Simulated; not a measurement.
# In2AsN (ordered alloy on zincblende lattice): maximally localised Wannier functions, part 4 of 4

Aim: build maximally localised Wannier functions for In2AsN (ordered alloy on zincblende lattice) from several sets of trial orbitals, and check spreads and centres, and how well the models interpolate the bands. The runs, in order: PBE, anion s p, 6×6×6; PBE, anion s p, 4×4×4; PBE, anion s p, 8×8×8; PBE, anion p, 6×6×6; PBE, all s p, disentangled, 6×6×6; PBE, cation s and anion p, disentangled, 6×6×6; r2SCAN, anion s p, 6×6×6; r2SCAN, all s p, disentangled, 6×6×6; r2SCAN, anion p, 6×6×6 (level, trial orbitals, Wannier mesh).

Plane waves, PAW; no spin-orbit coupling unless a run is so named. The steps go on from the part before.

## 9. r2SCAN, all s p, disentangled, 6×6×6

File input.yaml:

```yaml
crystal:
  lattice:
    - [1.9431758208, 1.1218930832, 6.5757277248]
    - [-1.9431758208, 1.1218930832, 6.5757277248]
    - [0.0, -2.2437861664, 6.5757277248]
  atoms:
    - { symbol: "N", position: [-0.0003878377, -0.0003878377, -0.0003878377] }
    - { symbol: As, position: [0.5035106639, 0.5035106639, 0.5035106639] }
    - { symbol: In, position: [0.637602153, 0.637602153, 0.637602153] }
    - { symbol: In, position: [0.1092750209, 0.1092750209, 0.1092750209] }
kpoints:
  mp_grid: { grid: [6, 6, 6] }
  band_path:
    path:
      - [[0.0, 0.0, 0.0], [-0.5, -0.5, -0.5], [-0.5, -0.1860721309109, -0.8139278690891]]
      - [[-0.1860721309109, 0.1860721309109, -0.5], [8.453036371176e-18, 1.144715257533e-16, -0.5], [0.0, 0.0, 0.0], [-1.367868295431e-16, 0.3430360654554, -0.3430360654554]]
      - [[-0.3430360654554, 2.378705513522e-16, -0.6569639345446], [-0.5, 8.164951417235e-17, -0.5], [0.0, 0.0, 0.0]]
    npoints: 10
hamiltonian:
  xc: r2scan
scf:
  occupations: { method: fermi_dirac, width: 0.02 }
  n_extra_bands: 16
output:
  forces: false
  stress: false
  eigenvalues: true
  wannier:
    kmesh: [6, 6, 6]
    projections:
      - { species: "N", l: s, shell: 2 }
      - { species: "N", l: p, shell: 2 }
      - { species: As, l: s, shell: 4 }
      - { species: As, l: p, shell: 4 }
      - { species: In, l: s, shell: 5 }
      - { species: In, l: p, shell: 5 }
    minimise: true
    write_hr: true
    conv_tol: 1.0e-08
    max_iter: 3000
    disentanglement: { window: [-16.73, 25.27], frozen_window: [1.27, 10.77] }
```

The run is started by

```sh
$ dft run input.yaml --threads 4 --pin off --max-ram 3686MiB --backend cpu --events-out ev --progress --plain --runs-dir out
```

The program printed:

```text
Warning: RAYON_NUM_THREADS=4 ignored (pool sized by the plan → 4); use --threads N
basis.fft_grid_basis auto: the FFT boxes are laid along the combinations [[1, 0, -1], [0, 1, -1], [0, 0, 1]] of the cell's own vectors, 3.886, 3.886 and 6.948 Å long. The dense box has 30×30×54 points. Along the cell's own vectors, as sized, it would have 54×54×54, 3.24 times as many. Of the 6 symmetry operations that the crystal satisfies within crystal.symmetry.tolerance (time reversal apart; of a slab, those that keep its plane) the dense box along the cell's own vectors carries 6, and the one as laid loses 4 of those. basis.fft_grid_basis: typed keeps the cell's own vectors: state it where this run's energies or levels are differenced outside the engine with another run's, or held beside a run that keeps those vectors.
scf.n_extra_bands = 16 over 23 filled bands (N_el = 46.0): the run solves 39 bands
Engine: dft, aarch64-unknown-linux-gnu
Pseudopotentials: kind: paw
Pseudopotential: N, paw, valence charge 5, recommended cutoff 500 eV (meta_gga), N.paw
Pseudopotential: As, paw, valence charge 15, recommended cutoff 500 eV (meta_gga), As.paw
Pseudopotential: In, paw, valence charge 13, recommended cutoff 500 eV (meta_gga), In.paw
Functional definition: r2SCAN
  parameter k0 = 0.174
  parameter k1 = 0.065
  parameter a1 = 4.9479
  exchange = r2scan_x(k0 = k0, k1 = k1, a1 = a1)
  correlation = r2scan_c
Crystal: 4 atoms, lattice volume = 86.012 Å³
Basis set: ecut = 500 eV, 2171 PW (Γ), FFT grids on a1−a3, a2−a3, a3, exchange–correlation on 120×120×216 points (64 copies of the dense FFT grid, shifted against one another)
Bands: 39, of which v1, the nominal top of the filled ones, is band 23 counted from 1 (22 counted from 0)
Symmetry: 6 space group operations
Space group: R3m (ITA 160), of the structure as read, at distance tolerance 4.4e-5 Å
k-points: 32 of 216 (time reversal used)
Non-local potential: N, projectors of the file, l = 0: 2, l = 1: 2, l = 2: 1
Non-local potential: As, projectors of the file, l = 0: 2, l = 1: 2, l = 2: 3, l = 3: 1
Non-local potential: In, projectors of the file, l = 0: 2, l = 1: 2, l = 2: 2, l = 3: 2
PAW form: soft (Blöchl's): semilocal exchange-correlation on the pseudo side does not see the compensation charge
PAW frozen core: N, regenerated for the run's functional (the file was generated under x = pbe(κ = 0.804, μ = 0.2195149727645171), c = pbe(β = 0.06672455060314922))
PAW frozen core: As, regenerated for the run's functional (the file was generated under x = pbe(κ = 0.804, μ = 0.2195149727645171), c = pbe(β = 0.06672455060314922))
PAW frozen core: In, regenerated for the run's functional (the file was generated under x = pbe(κ = 0.804, μ = 0.2195149727645171), c = pbe(β = 0.06672455060314922))
PAW one-centre angular grid: N, 302 points (default); XC on 160 Gauss nodes
PAW one-centre angular grid: As, 590 points (default); XC on 160 Gauss nodes
PAW one-centre angular grid: In, 590 points (default); XC on 289 of its mesh's 2783 points in the sphere
Initial density: superposition of atomic densities (neutral atoms: chi_scale 0, normalization atom), corrected by the library's trained network
Initial wavefunctions: pseudopotential atomic-orbital guess
Functional: x = r2scan, c = r2scan; τ floored in thin density (d = 2e-4 eV/Å³)
SCF iter   1: F=—  HF=-16472.936883 eV  |F-HF|=—  |Δ(HF+E_count)|=         —  Δρ=7.84e-3  dr2=4.78e-2  dr2_τ=4.43e-2  ethr=1.77e-3  ⟨swp⟩=6.0  Hψ=6016  notcnv=0  defer=161
preconditioner: auto → LDOS  [insulator: Δε(μ)=0.093 eV  Ē_g=20.125 eV  σ=0.020 eV  W_gap=0.77  n_scr=28 (ndim 8)  ℏωp=24.0 eV  f_vac=0.040  D(μ)=0.60/eV (n_scr^D=2)  ε∞_Penn≈2.4  β→1.0]
SCF iter   2: F=—  HF=-16472.966933 eV  |F-HF|=—  |Δ(HF+E_count)|=   3.00e-2  Δρ=4.50e-3  dr2=1.81e-2  dr2_τ=9.73e-4  ethr=1.04e-4  ⟨swp⟩=3.0  Hψ=2690  notcnv=0  defer=284
SCF iter   3: F=—  HF=-16472.957350 eV  |F-HF|=—  |Δ(HF+E_count)|=   9.58e-3  Δρ=8.41e-4  dr2=5.71e-4  dr2_τ=2.70e-5  ethr=3.94e-5  ⟨swp⟩=3.0  Hψ=2148  notcnv=0  defer=284
SCF iter   4: F=—  HF=-16472.957224 eV  |F-HF|=—  |Δ(HF+E_count)|=   1.26e-4  Δρ=2.09e-4  dr2=3.64e-5  dr2_τ=3.58e-6  ethr=1.24e-6  ⟨swp⟩=2.0  Hψ=1905  notcnv=0  defer=284
SCF iter   5: F=—  HF=-16472.957210 eV  |F-HF|=—  |Δ(HF+E_count)|=   1.47e-5  Δρ=4.34e-5  dr2=1.30e-6  dr2_τ=7.00e-8  ethr=7.91e-8  ⟨swp⟩=2.0  Hψ=1697  notcnv=0  defer=284
SCF iter   6: F=—  HF=-16472.957210 eV  |F-HF|=—  |Δ(HF+E_count)|=   3.67e-7  Δρ=1.34e-5  dr2=1.94e-7  dr2_τ=2.35e-8  ethr=2.17e-10  ⟨swp⟩=11.2  Hψ=6987  notcnv=0
SCF iter   7: F=-16472.957210 eV  HF=-16472.957210 eV  |F-HF|=2.62e-8  |Δ(HF+E_count)|=   4.92e-8  Δρ=4.29e-6  dr2=3.86e-8  dr2_τ=1.77e-9  ethr=2.17e-10  ⟨swp⟩=3.2  Hψ=3024  notcnv=0
SCF 1 converged in 7 iterations: F = -16472.957210 eV  dr2 = 3.86e-8
NSCF: frozen V_eff on 73 k-points
NSCF: frozen V_eff on 34 k-points
the Wannier pass solved 34 of the 216 points of its mesh, and has the states at the others by symmetry: states obtained by the crystal's operations at points that were solved too leave a residual of 3.08e-13 eV (read by the count's bands and the next), within 5.56e-6 eV
NSCF: frozen V_eff on 34 k-points
the Wannier pass solved 34 of the 216 points of its mesh, and has the states at the others by symmetry: states obtained by the crystal's operations at points that were solved too leave a residual of 6.30e-13 eV (read by the count's bands and the next), within 5.56e-6 eV
SCF converged after 7 iterations
Free energy (F): -16472.957210 eV
Harris-Foulkes:  -16472.957210 eV  (|F-HF|=2.62e-8)
Internal energy: -16472.956409 eV  (E = F + TS)
E sigma→0 (E₀):  -16472.956810 eV
Entropy (-TS):   -0.000801 eV (-0.200 meV/atom)
Fermi energy:    8.941425 eV
--- Per-component energies (eV) ---
  E_band       = -342.836005
  E_kinetic    = 717.211236
  E_local      = -4539.759092  (includes V_loc(G=0)·N_el)
  E_nonlocal   = 112.574422
  E_hartree    = 2076.055062
  E_xc         = -533.915360
  E_vxc        = -379.745886  (∫ρ·V_xc dr)
  E_paw        = -10347.972170  (= ΣΔE_a)
  E_vpaw       = -429.077693  (= ΣTr[D̂ρ^β])
  E_aug_tail   = 0.000028  (compensation charges beyond the density's cutoff)
  E_vtau       = 23.850133  (kinetic-family band-sum trace: ∫τ·v_τ [+ j·A + Jᵃ·Aᵃ] dr)
  E_ewald      = -3957.594653
  E_core_change = 0.444119  (= ΣΔE_core)
  E_smearing   = -0.000801  (= −TS)
  E_closure    = -0.000000  (closes the sum)
  Σ components = -16472.957210   (vs F -16472.957210, Δ=0.00e0)
--- Band table (eV; the first three rows and the last of 32) ---
  k-point 0: bands = ["-26.7872", "-26.7786", "-26.7786", "-26.7473", "-26.7473", "-7.3534", "-6.4149", "-6.4149", "-6.3753", "-6.3127", "-6.3127", "-6.1301", "-6.1301", "-5.9351", "-5.9351", "-5.4409", "-3.0945", "2.2909", "6.7289", "6.7289", "7.0372", "7.7336", "9.2686", "9.2686", "12.0571", "14.5496", "14.6914", "14.6914", "15.3045", "15.4534", "15.4534", "18.5876", "19.0390", "20.5927", "20.5927", "21.3956", "21.3956", "21.6060", "22.6514"]
  k-point 1: bands = ["-26.7869", "-26.7788", "-26.7786", "-26.7473", "-26.7468", "-7.3762", "-6.4845", "-6.3964", "-6.3247", "-6.2985", "-6.2747", "-6.1708", "-6.1076", "-5.9591", "-5.9372", "-5.2205", "-2.8292", "2.5524", "5.2299", "6.4858", "7.0130", "7.4473", "8.7441", "8.9679", "12.9628", "13.6661", "14.0889", "15.1000", "15.4089", "15.9321", "16.1976", "18.2438", "19.4655", "20.1376", "20.2053", "21.3932", "21.7193", "21.8142", "22.9426"]
  k-point 2: bands = ["-26.7864", "-26.7790", "-26.7786", "-26.7472", "-26.7457", "-7.4296", "-6.4989", "-6.3755", "-6.3441", "-6.3070", "-6.2541", "-6.1295", "-6.0655", "-5.9944", "-5.9359", "-4.7378", "-2.1778", "2.9113", "4.0650", "4.9862", "6.0469", "6.6081", "7.9402", "10.2983", "12.3591", "12.5711", "13.7305", "15.3680", "15.6703", "16.2867", "17.6591", "17.7326", "19.2820", "20.6649", "20.9209", "21.7364", "23.3287", "24.4171", "25.3334"]
  k-point 31: bands = ["-26.7872", "-26.7786", "-26.7786", "-26.7473", "-26.7473", "-7.3542", "-6.4090", "-6.4090", "-6.3777", "-6.3073", "-6.3073", "-6.1397", "-6.1397", "-5.9378", "-5.9378", "-5.2721", "-3.5057", "3.9320", "4.6173", "6.7720", "6.7720", "9.1042", "9.1490", "9.1490", "11.6831", "12.9975", "14.8730", "14.8730", "15.9312", "15.9312", "16.5050", "18.7097", "19.0454", "19.0454", "19.7203", "20.3289", "20.3289", "21.4262", "24.6015"]
Wannier search: line search 1 of at most 3000: gauge-dependent spread (as the search counts it) 10.3875730 Å², largest recent change 4.5e0 Å² and fall left 1.8e-2 Å² against conv_tol 1.0e-8 Å², 0 stops escaped
```

It took 29 s on 4 threads of Arm Neoverse V1, shared host; peak memory 0.85 GiB.

The windows are typed on the program's own energy scale, on which the last band filled by count tops at 9.27 eV (the bands overlap, so it is not filled everywhere).

The head of wannier.spreads.toml:

```toml
omega_i_ang2 = 22.186503904415304
omega_d_ang2 = 0.061050795431722905
omega_od_ang2 = 3.1211067068895404
omega_total_ang2 = 25.368661406736567
least_projectability = 0.7775863400516482
b_vectors_match_mmn = true
n_iter = 51
converged = true
rejected_fitted_steps = 1
dis_converged = true
dis_n_iter = 536
dis_n_moved = 0
dis_level_miss = 0.0029720292107326615
```

The functions (centres in Å, on-site energies from the highest level of the last filled band):

```tsv
n	x	y	z	spread (Å²)	on-site (eV)	nearest atoms	distance (Å)
1	-0.278	-0.161	0.141	0.806	-4.497	N1	0.35
2	0.000	0.000	-0.383	0.699	-4.759	N1	0.38
3	0.278	-0.161	0.141	0.806	-4.497	N1	0.35
4	0.000	0.321	0.141	0.806	-4.497	N1	0.35
5	0.530	-0.306	10.160	1.555	-1.588	As2	0.65
6	0.000	0.000	9.276	1.657	-1.716	As2	0.66
7	-0.530	-0.306	10.160	1.555	-1.588	As2	0.65
8	0.000	0.612	10.160	1.555	-1.588	As2	0.65
9	-0.738	0.426	12.274	1.872	2.639	In3	0.90
10	0.755	0.436	1.917	2.055	1.942	In4	0.90
11	0.000	0.000	13.367	2.076	2.324	In3	0.79
12	0.738	0.426	12.274	1.872	2.639	In3	0.90
13	0.000	-0.852	12.274	1.872	2.639	In3	0.90
14	0.000	0.000	3.064	2.073	2.351	In4	0.91
15	-0.755	0.436	1.917	2.055	1.942	In4	0.90
16	0.000	-0.872	1.917	2.055	1.942	In4	0.90
```

Along the path each interpolated band stays within 0.42, 0.06, 0.01, 0.00, 0.01, 0.01, 0.01, 0.01, 0.16, 0.32, 0.77, 0.54 and so on, 1.04 at most for the rest, eV of the nearest computed level, from the lowest band up; bands outside the frozen window needn't match, and between the mesh's points a coarse mesh lets the others stray too.

Misses of an eV or more mean that the model does not follow those bands.

## 10. r2SCAN, anion p, 6×6×6

Changes to input.yaml since step 9:

```diff
@@ -22,3 +22,3 @@
   occupations: { method: fermi_dirac, width: 0.02 }
-  n_extra_bands: 16
+  n_extra_bands: 6
 output:
@@ -29,9 +29,3 @@
     kmesh: [6, 6, 6]
-    projections:
-      - { species: "N", l: s, shell: 2 }
-      - { species: "N", l: p, shell: 2 }
-      - { species: As, l: s, shell: 4 }
-      - { species: As, l: p, shell: 4 }
-      - { species: In, l: s, shell: 5 }
-      - { species: In, l: p, shell: 5 }
+    projections: [{ species: "N", l: p, shell: 2 }, { species: As, l: p, shell: 4 }]
     minimise: true
@@ -40,2 +34 @@
     max_iter: 3000
-    disentanglement: { window: [-16.73, 25.27], frozen_window: [1.27, 10.77] }
```

The run is started by

```sh
$ dft run input.yaml --threads 4 --pin off --max-ram 3686MiB --backend cpu --events-out ev --progress --plain --runs-dir out
```

The program printed:

```text
Warning: RAYON_NUM_THREADS=4 ignored (pool sized by the plan → 4); use --threads N
basis.fft_grid_basis auto: the FFT boxes are laid along the combinations [[1, 0, -1], [0, 1, -1], [0, 0, 1]] of the cell's own vectors, 3.886, 3.886 and 6.948 Å long. The dense box has 30×30×54 points. Along the cell's own vectors, as sized, it would have 54×54×54, 3.24 times as many. Of the 6 symmetry operations that the crystal satisfies within crystal.symmetry.tolerance (time reversal apart; of a slab, those that keep its plane) the dense box along the cell's own vectors carries 6, and the one as laid loses 4 of those. basis.fft_grid_basis: typed keeps the cell's own vectors: state it where this run's energies or levels are differenced outside the engine with another run's, or held beside a run that keeps those vectors.
scf.n_extra_bands = 6 over 23 filled bands (N_el = 46.0): the run solves 29 bands
[... 11 set-up lines as earlier in the session ...]
Crystal: 4 atoms, lattice volume = 86.012 Å³
Basis set: ecut = 500 eV, 2171 PW (Γ), FFT grids on a1−a3, a2−a3, a3, exchange–correlation on 120×120×216 points (64 copies of the dense FFT grid, shifted against one another)
Bands: 29, of which v1, the nominal top of the filled ones, is band 23 counted from 1 (22 counted from 0)
[... 2 set-up lines as earlier in the session ...]
k-points: 32 of 216 (time reversal used)
[... 13 set-up lines as earlier in the session ...]
SCF iter   1: F=—  HF=-16472.936943 eV  |F-HF|=—  |Δ(HF+E_count)|=         —  Δρ=7.83e-3  dr2=4.76e-2  dr2_τ=4.43e-2  ethr=1.77e-3  ⟨swp⟩=6.3  Hψ=4469  notcnv=0
preconditioner: auto → LDOS  [insulator: Δε(μ)=0.093 eV  Ē_g=15.391 eV  σ=0.020 eV  W_gap=0.77  n_scr=28 (ndim 8)  ℏωp=24.0 eV  f_vac=0.040  D(μ)=0.60/eV (n_scr^D=2)  ε∞_Penn≈3.4  β→1.0]
SCF iter   2: F=—  HF=-16472.966869 eV  |F-HF|=—  |Δ(HF+E_count)|=   2.99e-2  Δρ=4.49e-3  dr2=1.79e-2  dr2_τ=9.59e-4  ethr=1.04e-4  ⟨swp⟩=3.0  Hψ=2206  notcnv=0  defer=46
SCF iter   3: F=—  HF=-16472.957351 eV  |F-HF|=—  |Δ(HF+E_count)|=   9.52e-3  Δρ=8.47e-4  dr2=5.75e-4  dr2_τ=2.70e-5  ethr=3.90e-5  ⟨swp⟩=3.0  Hψ=1906  notcnv=0  defer=46
SCF iter   4: F=—  HF=-16472.957225 eV  |F-HF|=—  |Δ(HF+E_count)|=   1.27e-4  Δρ=2.10e-4  dr2=3.90e-5  dr2_τ=3.65e-6  ethr=1.25e-6  ⟨swp⟩=2.0  Hψ=1759  notcnv=0  defer=46
SCF iter   5: F=—  HF=-16472.957210 eV  |F-HF|=—  |Δ(HF+E_count)|=   1.48e-5  Δρ=4.46e-5  dr2=1.52e-6  dr2_τ=8.17e-8  ethr=8.48e-8  ⟨swp⟩=2.0  Hψ=1622  notcnv=0  defer=46
SCF iter   6: F=—  HF=-16472.957210 eV  |F-HF|=—  |Δ(HF+E_count)|=   3.73e-7  Δρ=1.48e-5  dr2=3.22e-7  dr2_τ=3.09e-8  ethr=3.31e-9  ⟨swp⟩=2.0  Hψ=1616  notcnv=0  defer=46
SCF iter   7: F=-16472.957210 eV  HF=-16472.957210 eV  |F-HF|=3.87e-8  |Δ(HF+E_count)|=   2.28e-8  Δρ=4.99e-6  dr2=5.54e-8  dr2_τ=1.72e-9  ethr=2.17e-10  ⟨swp⟩=8.1  Hψ=3582  notcnv=0
SCF 1 converged in 7 iterations: F = -16472.957210 eV  dr2 = 5.54e-8
NSCF: frozen V_eff on 73 k-points
NSCF: frozen V_eff on 34 k-points
the Wannier pass solved 34 of the 216 points of its mesh, and has the states at the others by symmetry: states obtained by the crystal's operations at points that were solved too leave a residual of 1.75e-13 eV (read by the count's bands and the next), within 5.56e-6 eV
NSCF: frozen V_eff on 34 k-points
the Wannier pass solved 34 of the 216 points of its mesh, and has the states at the others by symmetry: states obtained by the crystal's operations at points that were solved too leave a residual of 3.09e-13 eV (read by the count's bands and the next), within 5.56e-6 eV
SCF converged after 7 iterations
Free energy (F): -16472.957210 eV
Harris-Foulkes:  -16472.957210 eV  (|F-HF|=3.87e-8)
Internal energy: -16472.956409 eV  (E = F + TS)
E sigma→0 (E₀):  -16472.956810 eV
Entropy (-TS):   -0.000801 eV (-0.200 meV/atom)
Fermi energy:    8.941417 eV
--- Per-component energies (eV) ---
  E_band       = -342.836064
  E_kinetic    = 717.211230
  E_local      = -4539.759721  (includes V_loc(G=0)·N_el)
  E_nonlocal   = 112.575235
  E_hartree    = 2076.055387
  E_xc         = -533.915322
  E_vxc        = -379.745837  (∫ρ·V_xc dr)
  E_paw        = -10347.972712  (= ΣΔE_a)
  E_vpaw       = -429.077785  (= ΣTr[D̂ρ^β])
  E_aug_tail   = 0.000028  (compensation charges beyond the density's cutoff)
  E_vtau       = 23.850134  (kinetic-family band-sum trace: ∫τ·v_τ [+ j·A + Jᵃ·Aᵃ] dr)
  E_ewald      = -3957.594653
  E_core_change = 0.444119  (= ΣΔE_core)
  E_smearing   = -0.000801  (= −TS)
  E_closure    = 0.000000  (closes the sum)
  Σ components = -16472.957210   (vs F -16472.957210, Δ=0.00e0)
--- Band table (eV; the first three rows and the last of 32) ---
  k-point 0: bands = ["-26.7872", "-26.7786", "-26.7786", "-26.7473", "-26.7473", "-7.3534", "-6.4149", "-6.4149", "-6.3753", "-6.3127", "-6.3127", "-6.1302", "-6.1302", "-5.9352", "-5.9352", "-5.4410", "-3.0945", "2.2909", "6.7289", "6.7289", "7.0372", "7.7336", "9.2686", "9.2686", "12.0571", "14.5496", "14.6914", "14.6914", "15.3045"]
  k-point 1: bands = ["-26.7869", "-26.7787", "-26.7786", "-26.7472", "-26.7467", "-7.3762", "-6.4845", "-6.3964", "-6.3247", "-6.2985", "-6.2747", "-6.1709", "-6.1076", "-5.9592", "-5.9373", "-5.2205", "-2.8292", "2.5524", "5.2299", "6.4858", "7.0130", "7.4473", "8.7441", "8.9679", "12.9628", "13.6660", "14.0889", "15.1000", "15.4089"]
  k-point 2: bands = ["-26.7863", "-26.7789", "-26.7785", "-26.7472", "-26.7456", "-7.4296", "-6.4989", "-6.3755", "-6.3441", "-6.3071", "-6.2541", "-6.1296", "-6.0656", "-5.9944", "-5.9360", "-4.7378", "-2.1778", "2.9113", "4.0650", "4.9862", "6.0469", "6.6081", "7.9402", "10.2983", "12.3591", "12.5711", "13.7304", "15.3680", "15.6703"]
  k-point 31: bands = ["-26.7872", "-26.7786", "-26.7786", "-26.7473", "-26.7473", "-7.3542", "-6.4090", "-6.4090", "-6.3777", "-6.3073", "-6.3073", "-6.1398", "-6.1398", "-5.9379", "-5.9379", "-5.2721", "-3.5057", "3.9320", "4.6173", "6.7720", "6.7720", "9.1042", "9.1490", "9.1490", "11.6831", "12.9975", "14.8730", "14.8730", "15.9312"]
Wannier search: line search 1 of at most 3000: gauge-dependent spread (as the search counts it) 0.5029860 Å², largest recent change 1.3e-1 Å² and fall left 9.1e-5 Å² against conv_tol 1.0e-8 Å², 0 stops escaped
```

Wall time 16 s (4 threads of Arm Neoverse V1, shared host); peak memory 0.67 GiB.

wannier.win names the bands that the functions span: combinations of 18-24 (counted from 1; 23 are filled by count, though the bands overlap). Combinations are drawn from entangled bands, so such a model needn't follow any one band.

The head of wannier.spreads.toml:

```toml
omega_i_ang2 = 15.671970251049402
omega_d_ang2 = 0.01572900007466297
omega_od_ang2 = 0.4841349572644462
omega_total_ang2 = 16.17183420838851
least_projectability = 0.662437148850343
b_vectors_match_mmn = true
n_iter = 31
converged = true
rejected_fitted_steps = 0
```

The functions (centres in Å, on-site energies from the highest level of the last filled band):

```tsv
n	x	y	z	spread (Å²)	on-site (eV)	nearest atoms	distance (Å)
1	0.015	0.009	0.220	2.230	-4.041	N1	0.23
2	-0.082	0.124	-0.048	2.048	-4.249	N1	0.15
3	0.064	-0.134	-0.048	2.048	-4.249	N1	0.15
4	-0.040	0.023	10.209	3.448	-4.006	As2	0.28
5	0.136	0.182	9.650	3.199	-3.168	As2	0.36
6	-0.089	-0.209	9.650	3.199	-3.168	As2	0.36
```

Along the path each interpolated band stays within 0.06, 0.41, 0.07, 0.55, 0.42, 0.06 eV of the nearest computed level, from the lowest band up.

## 11. Comparison

```tsv
run	functions	total spread (Å²)	invariant part (Å²)	mean spread (Å²)	largest miss of a band (eV)	time
PBE, anion s p, 6×6×6	8	17.537	16.268	2.192	0.59	8.9 s
PBE, anion s p, 4×4×4	8	16.150	14.855	2.019	0.52	5.8 s
PBE, anion s p, 8×8×8	8	18.285	17.036	2.286	0.59	13 s
PBE, anion p, 6×6×6	6	16.630	16.092	2.772	0.55	8.1 s
PBE, all s p, disentangled, 6×6×6	16	22.678	19.883	1.417	1.08	42 s
PBE, cation s and anion p, disentangled, 6×6×6	8	21.359	20.021	2.670	0.85	15 s
r2SCAN, anion s p, 6×6×6	8	17.493	16.287	2.187	1.07	16 s
r2SCAN, all s p, disentangled, 6×6×6	16	25.369	22.187	1.586	1.04	29 s
r2SCAN, anion p, 6×6×6	6	16.172	15.672	2.695	0.55	16 s
```

## 12. What came out

What follows sums up all 4 parts.

| quantity | value |
| --- | --- |
| total spread, PBE, anion s p, 6×6×6 | 17.54 Å² over 8 functions |
| total spread, PBE, anion s p, 4×4×4 | 16.15 Å² over 8 functions |
| total spread, PBE, anion s p, 8×8×8 | 18.28 Å² over 8 functions |
| total spread, PBE, anion p, 6×6×6 | 16.63 Å² over 6 functions |
| total spread, PBE, all s p, disentangled, 6×6×6 | 22.68 Å² over 16 functions |
| total spread, PBE, cation s and anion p, disentangled, 6×6×6 | 21.36 Å² over 8 functions |
| total spread, r2SCAN, anion s p, 6×6×6 | 17.49 Å² over 8 functions |
| total spread, r2SCAN, all s p, disentangled, 6×6×6 | 25.37 Å² over 16 functions |
| total spread, r2SCAN, anion p, 6×6×6 | 16.17 Å² over 6 functions |
| centres of the first set | 0.51 to 0.90 Å from the nearest atom |

With PBE, anion s p, 6×6×6 the 8 functions move off the atoms, with a mean spread of 2.19 Å²; 93 % of the total is gauge invariant. The total spread goes from 16.15 Å² on 4×4×4 to 18.28 Å² on 8×8×8: finite differences in k understate it on coarse meshes, while the largest miss of a band goes from 0.52 to 0.59 eV. On one set and mesh the functional gives 17.54 (PBE), 17.49 (r2SCAN) Å². The disentangled models miss some band by up to 1.1 eV, which may lie outside their frozen windows.
